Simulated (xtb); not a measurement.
**GFN2-xTB run of C2H4BrOSi (SMILES O=C[CH][SiH2]Br)**

Aim: the vertical doublet–quartet gap of C2H4BrOSi at GFN2-xTB, from 2 runs. 

Program for the calculation: xtb 6.7.1.

18 further runs of the same task are left out: 18 set aside as unsound or not needed.

### Step 1. The structure to begin with

C2H4BrOSi has 9 atoms, charge 0, and is taken as a doublet. SMILES: `O=C[CH][SiH2]Br`. The shape is that of a GFN2-xTB optimisation. This is one conformer, not always the lowest.

Bond lengths: O1–C2 1.228 Å, C2–C3 1.413 Å, C3–Si4 1.870 Å, Si4–Br5 2.222 Å, C2–H6 1.101 Å, C3–H7 1.079 Å, Si4–H8 1.454 Å, Si4–H9 1.454 Å. Some angles: O1–C2–C3 120.3°, C2–C3–Si4 111.8°, C3–Si4–Br5 104.5°, O1–C2–H6 120.7°, C3–C2–H6 119.0°, C2–C3–H7 121.2°, Si4–C3–H7 126.9°, C3–Si4–H8 111.8°, C3–Si4–H9 112.0°, Br5–Si4–H8 105.8°.

### Step 2. Energy and forces at GFN2-xTB

Contents of .CHRG:

```
0
```

Contents of .UHF:

```
1
```

Contents of geom.xyz:

```xyz
9

O     -0.24301    -0.66456     1.86745
C      0.13444     0.44874     1.51083
C      0.25067     0.75495     0.13663
Si    -0.22020    -0.69852    -0.94200
Br     0.01874     0.05147    -3.01989
H      0.38806     1.22159     2.25284
H      0.57545     1.72968    -0.19397
H      0.72106    -1.79838    -0.80663
H     -1.62521    -1.04497    -0.80526
```

Started as:

```sh
$ xtb geom.xyz --grad --gfn2 > xtb.out 2> xtb.err
```

Log:

```text
* xtb version 6.7.1
[...]
          :  # basis functions                  36          :
[...]
          :  # electrons                        29          :
[...]
          :  Hamiltonian                  GFN2-xTB          :
[...]
          :  net charge                          0          :
          :  unpaired electrons                  1          :
[...]
   *** convergence criteria satisfied after 23 iterations ***
[...]
         ::                     SUMMARY                     ::
         :::::::::::::::::::::::::::::::::::::::::::::::::::::
         :: total energy             -16.158817012792 Eh    ::
         :: gradient norm              0.000532850415 Eh/a0 ::
         :: HOMO-LUMO gap              4.259141828436 eV    ::
         ::.................................................::
         :: SCC energy               -16.294828966968 Eh    ::
         :: -> isotropic ES            0.042562935745 Eh    ::
         :: -> anisotropic ES         -0.005468164091 Eh    ::
         :: -> anisotropic XC         -0.014655095175 Eh    ::
         :: -> dispersion             -0.006237742508 Eh    ::
         :: repulsion energy           0.136011954175 Eh    ::
         :: add. restraining           0.000000000000 Eh    ::
         :: total charge               0.000000000002 e     ::
         :::::::::::::::::::::::::::::::::::::::::::::::::::::
[...]
        15        1.0078           -0.4164825             -11.3331 (HOMO)
        16                         -0.2599619              -7.0739 (LUMO)
[...]
     #   Z          covCN         q      C6AA      α(0)
     1   8 O        0.861    -0.358    20.854     6.123
     2   6 C        2.814     0.188    23.971     8.022
     3   6 C        2.789    -0.126    31.186     9.148
     4  14 Si       3.606     0.518    97.572    18.967
     5  35 Br       0.829    -0.219   190.869    22.275
     6   1 H        0.923     0.020     2.729     2.584
     7   1 H        0.926     0.068     2.110     2.271
     8   1 H        0.921    -0.046     4.008     3.131
     9   1 H        0.921    -0.045     3.984     3.122
[...]
molecular dipole:
                 x           y           z       tot (Debye)
 q only:        0.094       0.241      -0.229
   full:        0.036       0.054       1.445       3.677
molecular quadrupole (traceless):
[...]
          | TOTAL ENERGY              -16.158817012792 Eh   |
          | GRADIENT NORM               0.000532850415 Eh/α |
          | HOMO-LUMO GAP               4.259141828436 eV   |
           -------------------------------------------------
[...]
```

Standard error:

```text
normal termination of xtb
```

Wall time 0.034 s (1 thread of Intel Xeon 6975P-C (Granite Rapids), shared host).

### Step 3. The quartet

Contents of mol.xyz:

```xyz
9

O     -0.24301    -0.66456     1.86745
C      0.13444     0.44874     1.51083
C      0.25067     0.75495     0.13663
Si    -0.22020    -0.69852    -0.94200
Br     0.01874     0.05147    -3.01989
H      0.38806     1.22159     2.25284
H      0.57545     1.72968    -0.19397
H      0.72106    -1.79838    -0.80663
H     -1.62521    -1.04497    -0.80526
```

Started as:

```sh
$ xtb mol.xyz --json -u 3 --gfn2 --grad > xtb.out
```

Log:

```text
* xtb version 6.7.1
[...]
          :  # basis functions                  36          :
[...]
          :  # electrons                        29          :
[...]
          :  Hamiltonian                  GFN2-xTB          :
[...]
          :  net charge                          0          :
          :  unpaired electrons                  3          :
[...]
   *** convergence criteria satisfied after 21 iterations ***
[...]
         ::                     SUMMARY                     ::
         :::::::::::::::::::::::::::::::::::::::::::::::::::::
         :: total energy             -15.983276637004 Eh    ::
         :: gradient norm              0.122105020233 Eh/a0 ::
         :: HOMO-LUMO gap              0.791977151659 eV    ::
         ::.................................................::
         :: SCC energy               -16.119288591179 Eh    ::
         :: -> isotropic ES            0.035109400610 Eh    ::
         :: -> anisotropic ES         -0.005009364590 Eh    ::
         :: -> anisotropic XC         -0.015641830151 Eh    ::
         :: -> dispersion             -0.006119315694 Eh    ::
         :: repulsion energy           0.136011954175 Eh    ::
         :: add. restraining           0.000000000000 Eh    ::
         :: total charge              -0.000000000032 e     ::
         :::::::::::::::::::::::::::::::::::::::::::::::::::::
[...]
        16        1.0000           -0.2374291              -6.4608 (HOMO)
        17        0.0000           -0.2083245              -5.6688 (LUMO)
[...]
     #   Z          covCN         q      C6AA      α(0)
     1   8 O        0.861    -0.328    20.286     6.039
     2   6 C        2.814     0.072    26.387     8.416
     3   6 C        2.789    -0.102    30.558     9.055
     4  14 Si       3.606     0.469    98.765    19.083
     5  35 Br       0.829    -0.209   190.596    22.259
     6   1 H        0.923     0.098     1.804     2.101
     7   1 H        0.926     0.067     2.117     2.275
     8   1 H        0.921    -0.034     3.722     3.017
     9   1 H        0.921    -0.033     3.705     3.010
[...]
molecular dipole:
                 x           y           z       tot (Debye)
 q only:        0.118       0.313      -0.126
   full:        0.066       0.143       1.141       2.928
molecular quadrupole (traceless):
[...]
          | TOTAL ENERGY              -15.983276637004 Eh   |
          | GRADIENT NORM               0.122105020233 Eh/α |
          | HOMO-LUMO GAP               0.791977151659 eV   |
           -------------------------------------------------
[...]
```

Standard error:

```text
normal termination of xtb
```

Wall time 0.034 s (1 thread of Intel Xeon 6975P-C (Granite Rapids), shared host).

### Step 4. Summary of results

Level: GFN2-xTB.

| quantity | value |
| --- | --- |
| doublet: total energy | -16.15882 Eh |
| doublet: dipole moment | 3.68 D |
| doublet: HOMO energy (partly filled) | -11.33 eV |
| doublet: LUMO energy | -7.07 eV |
| doublet: dispersion energy | -16.38 kJ/mol |
| doublet: largest force on an atom | 0.020 eV/Å |
| doublet: mean polarisability (D4 model) | 75.6 bohr³ |
| quartet: total energy | -15.98328 Eh |
| quartet: dipole moment | 2.93 D |
| quartet: HOMO energy (partly filled) | -6.46 eV |
| quartet: LUMO energy | -5.67 eV |
| quartet: dispersion energy | -16.07 kJ/mol |
| quartet: largest force on an atom | 4.215 eV/Å |
| quartet: mean polarisability (D4 model) | 75.3 bohr³ |
| vertical energy of the quartet above the doublet | 4.777 eV |

What this shows: The method runs without spin polarisation, so open shells lack the exchange term that lowers high spin: such gaps come out too high and can have the wrong sign. At this shape the quartet lies 4.78 eV (110 kcal/mol) above the doublet.
